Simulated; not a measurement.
# H10OSi4: levels of theory, part 2 of 3

The task, for H10OSi4: compare levels of theory; the runs are relaxing the atoms and phonons.

DFT PBE, Gaussian basis def2-SVP, and further levels as typed in the inputs. Earlier steps stand in the parts before.

## Step 4: Relaxing the atoms: PBE, Gaussian basis def2-TZVP

It takes the final geometry of step 2.

The input, input.yaml:

```yaml
crystal:
  periodic: [false, false, false]
  atoms:
    - { symbol: Si, position_ang: [0.10488163, 0.02219961, -0.65066987] }
    - { symbol: Si, position_ang: [1.22735506, 2.05225834, -1.07308936] }
    - { symbol: Si, position_ang: [1.55405536, -1.5817755, 0.31067121] }
    - { symbol: O, position_ang: [-1.18957231, 0.36226048, 0.37740801] }
    - { symbol: Si, position_ang: [-2.53967128, -0.34426536, 1.07597919] }
    - { symbol: H, position_ang: [-0.40990217, -0.54010979, -1.9585302] }
    - { symbol: H, position_ang: [2.3747118, 1.79637257, -2.01628628] }
    - { symbol: H, position_ang: [0.30123441, 3.06179992, -1.69777816] }
    - { symbol: H, position_ang: [1.77607411, 2.62206528, 0.20780147] }
    - { symbol: H, position_ang: [0.83094988, -2.87387527, 0.58989083] }
    - { symbol: H, position_ang: [2.68638787, -1.86161498, -0.6439738] }
    - { symbol: H, position_ang: [2.13057817, -1.06756299, 1.60319035] }
    - { symbol: H, position_ang: [-3.25989283, 0.7148715, 1.85676125] }
    - { symbol: H, position_ang: [-2.13303709, -1.46089191, 2.00168111] }
    - { symbol: H, position_ang: [-3.4541506, -0.90172889, 0.01694225] }
basis:
  gaussian: { orbitals: def2-TZVP }
hamiltonian:
  xc: pbe
relax:
  f_tol: 0.003
  max_steps: 100
```

Started as:

```
$ dft run input.yaml --threads 4 --pin off --max-ram 10240MiB --backend cpu --events-out ev --progress --plain --runs-dir out
```

Output:

```text
Warning: RAYON_NUM_THREADS=4 ignored (pool sized by the plan → 4); use --threads N
The last accepted step is kept in <dir> (removed where the run ends without a failure and the disk answers)
Engine: dft, x86_64-unknown-linux-gnu
Functional definition: PBE
  parameter kappa = 0.804
  parameter beta = 0.06672455060314922
  exchange = pbe_x(kappa = kappa, mu = beta*pi^2/3)
  correlation = pbe_c(beta = beta)
1599 factors; their error is unknown
mean field evaluation 1: about -33697.7159 eV, gradient 6.3e1 eV
mean field evaluation 2: about -33654.4534 eV, gradient 1.5e2 eV
mean field evaluation 4: about -33704.8116 eV, gradient 7.7e0 eV
mean field evaluation 8: about -33705.0072 eV, gradient 1.7e-1 eV
mean field evaluation 16: about -33704.9845 eV, gradient 1.0e-4 eV
mean field -33704.98453561 eV, -1238.6353356245 hartree, gradient 1.5e-5 eV, S^2 0.000000; 0 other end points of the search recorded, 0 dependent functions left out
the calculation of the forces begins
reference -33704.98459812 eV, -1238.6353379218 hartree; 37, 37 occupied and 202, 202 virtual orbitals, 1599 factors
relax step   1: F+E_penalty+E_count = -33704.98453561 eV  Δ(F+E_penalty+E_count) = +0.000e0 eV  max|allowed force component| = 3.868e-1 eV/Å  Δτ_max = 0.0000 Å  (28 SCF iters, accepted)
these checks for a lower state are left out or cut short: starts, cluster_reference, orbital_swaps, neighbouring_geometries, increment
1599 factors; their error is unknown
mean field -33705.00034281 eV, -1238.6359165284 hartree, gradient 2.7e-5 eV, S^2 0.000000; 0 other end points of the search recorded, 0 dependent functions left out
the calculation of the forces begins
reference -33705.00040514 eV, -1238.6359188190 hartree; 37, 37 occupied and 202, 202 virtual orbitals, 1599 factors
relax step   2: F+E_penalty+E_count = -33705.00034281 eV  Δ(F+E_penalty+E_count) = -1.581e-2 eV  max|allowed force component| = 2.786e-1 eV/Å  Δτ_max = 0.0237 Å  (29 SCF iters, accepted)
these checks for a lower state are left out or cut short: starts, cluster_reference, orbital_swaps, neighbouring_geometries, increment
1599 factors; their error is unknown
mean field evaluation 32: about -33705.0047 eV, gradient 1.1e-5 eV
mean field -33705.00465922 eV, -1238.6360751536 hartree, gradient 1.1e-5 eV, S^2 0.000000; 0 other end points of the search recorded, 0 dependent functions left out
the calculation of the forces begins
reference -33705.00472144 eV, -1238.6360774401 hartree; 37, 37 occupied and 202, 202 virtual orbitals, 1599 factors
relax step   3: F+E_penalty+E_count = -33705.00465922 eV  Δ(F+E_penalty+E_count) = -4.316e-3 eV  max|allowed force component| = 3.944e-2 eV/Å  Δτ_max = 0.0163 Å  (30 SCF iters, accepted)
these checks for a lower state are left out or cut short: starts, cluster_reference, orbital_swaps, neighbouring_geometries, increment
1599 factors; their error is unknown
mean field -33705.00510765 eV, -1238.6360916332 hartree, gradient 2.7e-5 eV, S^2 0.000000; 0 other end points of the search recorded, 0 dependent functions left out
the calculation of the forces begins
reference -33705.00516989 eV, -1238.6360939204 hartree; 37, 37 occupied and 202, 202 virtual orbitals, 1599 factors
relax step   4: F+E_penalty+E_count = -33705.00510765 eV  Δ(F+E_penalty+E_count) = -4.484e-4 eV  max|allowed force component| = 1.455e-2 eV/Å  Δτ_max = 0.0114 Å  (28 SCF iters, accepted)
these checks for a lower state are left out or cut short: starts, cluster_reference, orbital_swaps, neighbouring_geometries, increment
1599 factors; their error is unknown
mean field -33705.00524382 eV, -1238.6360966374 hartree, gradient 1.1e-5 eV, S^2 0.000000; 0 other end points of the search recorded, 0 dependent functions left out
the calculation of the forces begins
reference -33705.00530612 eV, -1238.6360989269 hartree; 37, 37 occupied and 202, 202 virtual orbitals, 1599 factors
relax step   5: F+E_penalty+E_count = -33705.00524382 eV  Δ(F+E_penalty+E_count) = -1.362e-4 eV  max|allowed force component| = 2.561e-2 eV/Å  Δτ_max = 0.0114 Å  (30 SCF iters, accepted)
these checks for a lower state are left out or cut short: starts, cluster_reference, orbital_swaps, neighbouring_geometries, increment
1599 factors; their error is unknown
mean field -33705.00532266 eV, -1238.6360995345 hartree, gradient 1.1e-5 eV, S^2 0.000000; 0 other end points of the search recorded, 0 dependent functions left out
the calculation of the forces begins
reference -33705.00538498 eV, -1238.6361018249 hartree; 37, 37 occupied and 202, 202 virtual orbitals, 1599 factors
relax step   6: F+E_penalty+E_count = -33705.00532266 eV  Δ(F+E_penalty+E_count) = -7.883e-5 eV  max|allowed force component| = 6.263e-3 eV/Å  Δτ_max = 0.0172 Å  (29 SCF iters, accepted)
these checks for a lower state are left out or cut short: starts, cluster_reference, orbital_swaps, neighbouring_geometries, increment
1599 factors; their error is unknown
mean field -33705.00536294 eV, -1238.6361010150 hartree, gradient 1.1e-5 eV, S^2 0.000000; 0 other end points of the search recorded, 0 dependent functions left out
the calculation of the forces begins
reference -33705.00542530 eV, -1238.6361033066 hartree; 37, 37 occupied and 202, 202 virtual orbitals, 1599 factors
relax step   7: F+E_penalty+E_count = -33705.00536294 eV  Δ(F+E_penalty+E_count) = -4.029e-5 eV  max|allowed force component| = 1.167e-2 eV/Å  Δτ_max = 0.0175 Å  (29 SCF iters, accepted)
these checks for a lower state are left out or cut short: starts, cluster_reference, orbital_swaps, neighbouring_geometries, increment
1599 factors; their error is unknown
mean field evaluation 64: about -33705.0054 eV, gradient 1.9e-5 eV
mean field -33705.00538709 eV, -1238.6361019024 hartree, gradient 1.1e-5 eV, S^2 0.000000; 0 other end points of the search recorded, 0 dependent functions left out
the calculation of the forces begins
reference -33705.00544948 eV, -1238.6361041951 hartree; 37, 37 occupied and 202, 202 virtual orbitals, 1599 factors
relax step   8: F+E_penalty+E_count = -33705.00538709 eV  Δ(F+E_penalty+E_count) = -2.415e-5 eV  max|allowed force component| = 1.564e-2 eV/Å  Δτ_max = 0.0164 Å  (29 SCF iters, accepted)
these checks for a lower state are left out or cut short: starts, cluster_reference, orbital_swaps, neighbouring_geometries, increment
1599 factors; their error is unknown
mean field -33705.00540582 eV, -1238.6361025907 hartree, gradient 1.1e-5 eV, S^2 0.000000; 0 other end points of the search recorded, 0 dependent functions left out
the calculation of the forces begins
reference -33705.00546823 eV, -1238.6361048841 hartree; 37, 37 occupied and 202, 202 virtual orbitals, 1599 factors
relax step   9: F+E_penalty+E_count = -33705.00540582 eV  Δ(F+E_penalty+E_count) = -1.873e-5 eV  max|allowed force component| = 1.486e-2 eV/Å  Δτ_max = 0.0160 Å  (29 SCF iters, accepted)
these checks for a lower state are left out or cut short: starts, cluster_reference, orbital_swaps, neighbouring_geometries, increment
1599 factors; their error is unknown
mean field -33705.00542222 eV, -1238.6361031933 hartree, gradient 1.5e-5 eV, S^2 0.000000; 0 other end points of the search recorded, 0 dependent functions left out
the calculation of the forces begins
reference -33705.00548463 eV, -1238.6361054867 hartree; 37, 37 occupied and 202, 202 virtual orbitals, 1599 factors
relax step  10: F+E_penalty+E_count = -33705.00542222 eV  Δ(F+E_penalty+E_count) = -1.640e-5 eV  max|allowed force component| = 1.315e-2 eV/Å  Δτ_max = 0.0073 Å  (24 SCF iters, accepted)
these checks for a lower state are left out or cut short: starts, cluster_reference, orbital_swaps, neighbouring_geometries, increment
1599 factors; their error is unknown
mean field -33705.00543357 eV, -1238.6361036105 hartree, gradient 2.4e-5 eV, S^2 0.000000; 0 other end points of the search recorded, 0 dependent functions left out
the calculation of the forces begins
reference -33705.00549597 eV, -1238.6361059038 hartree; 37, 37 occupied and 202, 202 virtual orbitals, 1599 factors
relax step  11: F+E_penalty+E_count = -33705.00543357 eV  Δ(F+E_penalty+E_count) = -1.135e-5 eV  max|allowed force component| = 1.236e-2 eV/Å  Δτ_max = 0.0040 Å  (23 SCF iters, accepted)
these checks for a lower state are left out or cut short: starts, cluster_reference, orbital_swaps, neighbouring_geometries, increment
1599 factors; their error is unknown
mean field -33705.00544889 eV, -1238.6361041735 hartree, gradient 1.1e-5 eV, S^2 0.000000; 0 other end points of the search recorded, 0 dependent functions left out
the calculation of the forces begins
reference -33705.00551130 eV, -1238.6361064671 hartree; 37, 37 occupied and 202, 202 virtual orbitals, 1599 factors
relax step  12: F+E_penalty+E_count = -33705.00544889 eV  Δ(F+E_penalty+E_count) = -1.532e-5 eV  max|allowed force component| = 1.503e-2 eV/Å  Δτ_max = 0.0125 Å  (29 SCF iters, accepted)
these checks for a lower state are left out or cut short: starts, cluster_reference, orbital_swaps, neighbouring_geometries, increment
1599 factors; their error is unknown
mean field evaluation 96: about -33705.0055 eV, gradient 5.9e-2 eV
mean field -33705.00545963 eV, -1238.6361045681 hartree, gradient 2.7e-5 eV, S^2 0.000000; 0 other end points of the search recorded, 0 dependent functions left out
the calculation of the forces begins
reference -33705.00552205 eV, -1238.6361068622 hartree; 37, 37 occupied and 202, 202 virtual orbitals, 1599 factors
relax step  13: F+E_penalty+E_count = -33705.00545963 eV  Δ(F+E_penalty+E_count) = -1.074e-5 eV  max|allowed force component| = 1.423e-2 eV/Å  Δτ_max = 0.0111 Å  (29 SCF iters, accepted)
these checks for a lower state are left out or cut short: starts, cluster_reference, orbital_swaps, neighbouring_geometries, increment
1599 factors; their error is unknown
mean field -33705.00546901 eV, -1238.6361049128 hartree, gradient 7.1e-6 eV, S^2 0.000000; 0 other end points of the search recorded, 0 dependent functions left out
the calculation of the forces begins
reference -33705.00553144 eV, -1238.6361072072 hartree; 37, 37 occupied and 202, 202 virtual orbitals, 1599 factors
relax step  14: F+E_penalty+E_count = -33705.00546901 eV  Δ(F+E_penalty+E_count) = -9.379e-6 eV  max|allowed force component| = 1.273e-2 eV/Å  Δτ_max = 0.0047 Å  (24 SCF iters, accepted)
these checks for a lower state are left out or cut short: starts, cluster_reference, orbital_swaps, neighbouring_geometries, increment
1599 factors; their error is unknown
mean field -33705.00547938 eV, -1238.6361052938 hartree, gradient 2.6e-5 eV, S^2 0.000000; 0 other end points of the search recorded, 0 dependent functions left out
the calculation of the forces begins
reference -33705.00554182 eV, -1238.6361075887 hartree; 37, 37 occupied and 202, 202 virtual orbitals, 1599 factors
relax step  15: F+E_penalty+E_count = -33705.00547938 eV  Δ(F+E_penalty+E_count) = -1.037e-5 eV  max|allowed force component| = 7.222e-3 eV/Å  Δτ_max = 0.0089 Å  (28 SCF iters, accepted)
these checks for a lower state are left out or cut short: starts, cluster_reference, orbital_swaps, neighbouring_geometries, increment
1599 factors; their error is unknown
mean field -33705.00548380 eV, -1238.6361054564 hartree, gradient 1.7e-5 eV, S^2 0.000000; 0 other end points of the search recorded, 0 dependent functions left out
the calculation of the forces begins
reference -33705.00554625 eV, -1238.6361077513 hartree; 37, 37 occupied and 202, 202 virtual orbitals, 1599 factors
relax step  16: F+E_penalty+E_count = -33705.00548380 eV  Δ(F+E_penalty+E_count) = -4.424e-6 eV  max|allowed force component| = 3.689e-3 eV/Å  Δτ_max = 0.0041 Å  (23 SCF iters, accepted)
these checks for a lower state are left out or cut short: starts, cluster_reference, orbital_swaps, neighbouring_geometries, increment
1599 factors; their error is unknown
mean field -33705.00548737 eV, -1238.6361055877 hartree, gradient 1.1e-5 eV, S^2 0.000000; 0 other end points of the search recorded, 0 dependent functions left out
the calculation of the forces begins
reference -33705.00554982 eV, -1238.6361078826 hartree; 37, 37 occupied and 202, 202 virtual orbitals, 1599 factors
relax step  17: F+E_penalty+E_count = -33705.00548737 eV  Δ(F+E_penalty+E_count) = -3.574e-6 eV  max|allowed force component| = 2.888e-3 eV/Å  Δτ_max = 0.0034 Å  (23 SCF iters, accepted)
these checks for a lower state are left out or cut short: starts, cluster_reference, orbital_swaps, neighbouring_geometries, increment
1599 factors; their error is unknown
mean field evaluation 128: about -33705.0055 eV, gradient 9.9e-5 eV
mean field -33705.00548960 eV, -1238.6361056694 hartree, gradient 1.4e-5 eV, S^2 0.000000; 0 other end points of the search recorded, 0 dependent functions left out
the calculation of the forces begins
reference -33705.00555204 eV, -1238.6361079642 hartree; 37, 37 occupied and 202, 202 virtual orbitals, 1599 factors
relax step  18: F+E_penalty+E_count = -33705.00548960 eV  Δ(F+E_penalty+E_count) = -2.221e-6 eV  max|allowed force component| = 3.472e-3 eV/Å  Δτ_max = 0.0038 Å  (23 SCF iters, accepted)
these checks for a lower state are left out or cut short: starts, cluster_reference, orbital_swaps, neighbouring_geometries, increment
1599 factors; their error is unknown
mean field -33705.00549038 eV, -1238.6361056981 hartree, gradient 6.8e-5 eV, S^2 0.000000; 0 other end points of the search recorded, 0 dependent functions left out
the calculation of the forces begins
reference -33705.00555282 eV, -1238.6361079930 hartree; 37, 37 occupied and 202, 202 virtual orbitals, 1599 factors
relax step  19: F+E_penalty+E_count = -33705.00549038 eV  Δ(F+E_penalty+E_count) = -7.826e-7 eV  max|allowed force component| = 3.169e-3 eV/Å  Δτ_max = 0.0018 Å  (20 SCF iters, accepted)
these checks for a lower state are left out or cut short: starts, cluster_reference, orbital_swaps, neighbouring_geometries, increment
1599 factors; their error is unknown
mean field -33705.00549108 eV, -1238.6361057239 hartree, gradient 1.0e-5 eV, S^2 0.000000; 0 other end points of the search recorded, 0 dependent functions left out
the calculation of the forces begins
reference -33705.00555353 eV, -1238.6361080187 hartree; 37, 37 occupied and 202, 202 virtual orbitals, 1599 factors
relax step  20: F+E_penalty+E_count = -33705.00549108 eV  Δ(F+E_penalty+E_count) = -7.002e-7 eV  max|allowed force component| = 2.355e-3 eV/Å  Δτ_max = 0.0029 Å  (23 SCF iters, accepted)
1599 factors; their error is unknown
mean field evaluation 160: about -33705.0055 eV, gradient 1.8e-5 eV
mean field -33705.00549108 eV, -1238.6361057239 hartree, gradient 9.9e-6 eV, S^2 0.000000; 1 other end points of the search recorded, 0 dependent functions left out
the calculation of the forces begins
reference -33705.00555353 eV, -1238.6361080187 hartree; 37, 37 occupied and 202, 202 virtual orbitals, 1599 factors
Total energy: -33705.00555353 eV, -1238.6361080187 hartree
Atom 0 at     0.106453     0.011214    -0.585232 Å, force    -0.000055    -0.001131     0.000454 eV/Å
Atom 1 at     1.203759     2.040277    -1.058343 Å, force    -0.000165     0.000418    -0.000964 eV/Å
Atom 2 at     1.596652    -1.585070     0.310413 Å, force     0.000155    -0.000153    -0.000732 eV/Å
Atom 3 at    -1.150771     0.323924     0.462460 Å, force     0.001581     0.001865     0.000028 eV/Å
Atom 4 at    -2.553685    -0.326197     1.052315 Å, force    -0.002355    -0.001828     0.000592 eV/Å
Atom 5 at    -0.442086    -0.549139    -1.870503 Å, force     0.000574     0.000066     0.000013 eV/Å
Atom 6 at     2.307690     1.775522    -2.035921 Å, force    -0.000092    -0.000098     0.000081 eV/Å
Atom 7 at     0.261727     3.038951    -1.655723 Å, force     0.000082     0.000237    -0.000255 eV/Å
Atom 8 at     1.798620     2.624497     0.184551 Å, force     0.000160     0.000106     0.000472 eV/Å
Atom 9 at     0.896365    -2.874529     0.612854 Å, force    -0.000026     0.000075    -0.000054 eV/Å
Atom 10 at     2.677380    -1.854010    -0.691902 Å, force    -0.000032    -0.000193     0.000308 eV/Å
Atom 11 at     2.229832    -1.083039     1.570580 Å, force    -0.000185     0.000133     0.000056 eV/Å
Atom 12 at    -3.278471     0.750044     1.788390 Å, force     0.000083     0.000167     0.000231 eV/Å
Atom 13 at    -2.249875    -1.456172     1.984969 Å, force     0.000253     0.000062    -0.000159 eV/Å
Atom 14 at    -3.403587    -0.836273    -0.068910 Å, force     0.000024     0.000272    -0.000070 eV/Å
Dipole moment:    -0.044890    -0.044667    -0.017945 e Å
```

Run time: 49 s. Hardware: 4 threads of AMD EPYC 7R43 (Zen 3), shared host; peak memory 0.38 GiB.

Relaxation path:

| step | energy from step 1 (eV) | largest force component (eV/Å) |
| --- | --- | --- |
| 1 | 0.0000 | 0.3868 |
| 2 | -0.0158 | 0.2786 |
| 3 | -0.0201 | 0.0394 |
| 4 | -0.0206 | 0.0146 |
| 5 | -0.0207 | 0.0256 |
| 6 | -0.0208 | 0.0063 |
| 7 | -0.0208 | 0.0117 |
| 8 | -0.0209 | 0.0156 |
| 9 | -0.0209 | 0.0149 |
| 10 | -0.0209 | 0.0132 |
| 11 | -0.0209 | 0.0124 |
| 12 | -0.0209 | 0.0150 |
| 13 | -0.0209 | 0.0142 |
| 14 | -0.0209 | 0.0127 |
| 15 | -0.0209 | 0.0072 |
| 16 | -0.0209 | 0.0037 |
| 17 | -0.0210 | 0.0029 |
| 18 | -0.0210 | 0.0035 |
| 19 | -0.0210 | 0.0032 |
| 20 | -0.0210 | 0.0024 |

Step 1 is the start.

Before: Bond lengths: Si1–Si2 2.358 Å, Si1–Si3 2.366 Å, Si1–O4 1.688 Å, O4–Si5 1.676 Å, Si1–H6 1.514 Å, Si2–H7 1.507 Å, Si2–H8 1.506 Å, Si2–H9 1.505 Å, Si3–H10 1.507 Å, Si3–H11 1.507 Å, Si3–H12 1.506 Å, Si5–H13 1.500 Å, Si5–H14 1.506 Å, Si5–H15 1.506 Å. Angles (14 of 25 angles, heavy atoms first): Si2–Si1–Si3 111.4°, Si2–Si1–O4 107.5°, Si3–Si1–O4 111.0°, Si1–O4–Si5 141.9°, Si1–Si2–H7 109.2°, Si1–Si2–H8 111.0°, Si1–Si2–H9 110.3°, Si2–Si1–H6 109.1°, Si3–Si1–H6 107.9°, O4–Si1–H6 109.9°, Si1–Si3–H10 111.3°, Si1–Si3–H11 109.2°, Si1–Si3–H12 110.6°, O4–Si5–H13 107.8°.

After: Bond lengths: Si1–Si2 2.355 Å, Si1–Si3 2.360 Å, Si1–O4 1.666 Å, O4–Si5 1.655 Å, Si1–H6 1.506 Å, Si2–H7 1.498 Å, Si2–H8 1.497 Å, Si2–H9 1.497 Å, Si3–H10 1.498 Å, Si3–H11 1.498 Å, Si3–H12 1.497 Å, Si5–H13 1.492 Å, Si5–H14 1.496 Å, Si5–H15 1.497 Å. Angles (14 of 25 angles, heavy atoms first): Si2–Si1–Si3 111.4°, Si2–Si1–O4 108.4°, Si3–Si1–O4 111.4°, Si1–O4–Si5 142.2°, Si1–Si2–H7 108.8°, Si1–Si2–H8 111.2°, Si1–Si2–H9 110.8°, Si2–Si1–H6 108.6°, Si3–Si1–H6 107.6°, O4–Si1–H6 109.4°, Si1–Si3–H10 111.3°, Si1–Si3–H11 108.8°, Si1–Si3–H12 111.1°, O4–Si5–H13 107.7°.

## Step 5: Phonons

It takes the final geometry of step 4.

The input, input.yaml:

```yaml
crystal:
  periodic: [false, false, false]
  atoms:
    - { symbol: Si, position_ang: [0.10645298, 0.01121402, -0.5852323] }
    - { symbol: Si, position_ang: [1.20375926, 2.04027737, -1.05834298] }
    - { symbol: Si, position_ang: [1.59665176, -1.58506964, 0.31041295] }
    - { symbol: O, position_ang: [-1.15077097, 0.32392427, 0.46245978] }
    - { symbol: Si, position_ang: [-2.55368539, -0.32619673, 1.05231454] }
    - { symbol: H, position_ang: [-0.44208641, -0.54913858, -1.8705027] }
    - { symbol: H, position_ang: [2.30768987, 1.77552161, -2.03592087] }
    - { symbol: H, position_ang: [0.2617269, 3.03895094, -1.65572312] }
    - { symbol: H, position_ang: [1.79862041, 2.6244974, 0.18455141] }
    - { symbol: H, position_ang: [0.89636495, -2.87452884, 0.6128541] }
    - { symbol: H, position_ang: [2.6773797, -1.85400963, -0.69190182] }
    - { symbol: H, position_ang: [2.22983163, -1.08303933, 1.5705801] }
    - { symbol: H, position_ang: [-3.27847087, 0.7500442, 1.78839] }
    - { symbol: H, position_ang: [-2.24987468, -1.45617152, 1.98496869] }
    - { symbol: H, position_ang: [-3.40358714, -0.83627255, -0.06890978] }
basis:
  gaussian: { orbitals: def2-TZVP }
hamiltonian:
  xc: pbe
phonons:
  displaced_sites: [0, 1, 2, 3, 5]
```

Started as:

```
$ dft run input.yaml --threads 4 --pin off --max-ram 10240MiB --backend cpu --events-out ev --progress --plain --runs-dir out
```

Output (excerpt; [...] marks lines left out):

```text
Warning: RAYON_NUM_THREADS=4 ignored (pool sized by the plan → 4); use --threads N
[...]
Functional definition: PBE
[...]
1599 factors; their error is unknown
[...]
mean field -33705.00552222 eV, -1238.6361068683 hartree, gradient 1.8e-5 eV, S^2 0.000000; 0 other end points of the search recorded, 0 dependent functions left out
[...]
reference -33705.00558465 eV, -1238.6361091626 hartree; 37, 37 occupied and 202, 202 virtual orbitals, 1599 factors
[...]
Atom 12 at    -3.278471     0.750044     1.788390 Å, force     0.000067     0.000158     0.000241 eV/Å
Atom 13 at    -2.249875    -1.456172     1.984969 Å, force     0.000195     0.000056    -0.000141 eV/Å
Atom 14 at    -3.403587    -0.836273    -0.068910 Å, force     0.000018     0.000270    -0.000072 eV/Å
Dipole moment:    -0.044879    -0.044657    -0.017950 e Å
Vibrations: 168.78 205.64 250.55 269.59 439.47 474.42 486.33 496.57 511.71 518.88 526.19 685.89 777.21 983.87 2100.75 cm⁻¹, zero-point energy 0.551473 eV
```

Wall time 45 s (4 threads of AMD EPYC 7R43 (Zen 3), shared host); peak memory 0.36 GiB.

(Part 2 of 3 ends here.)
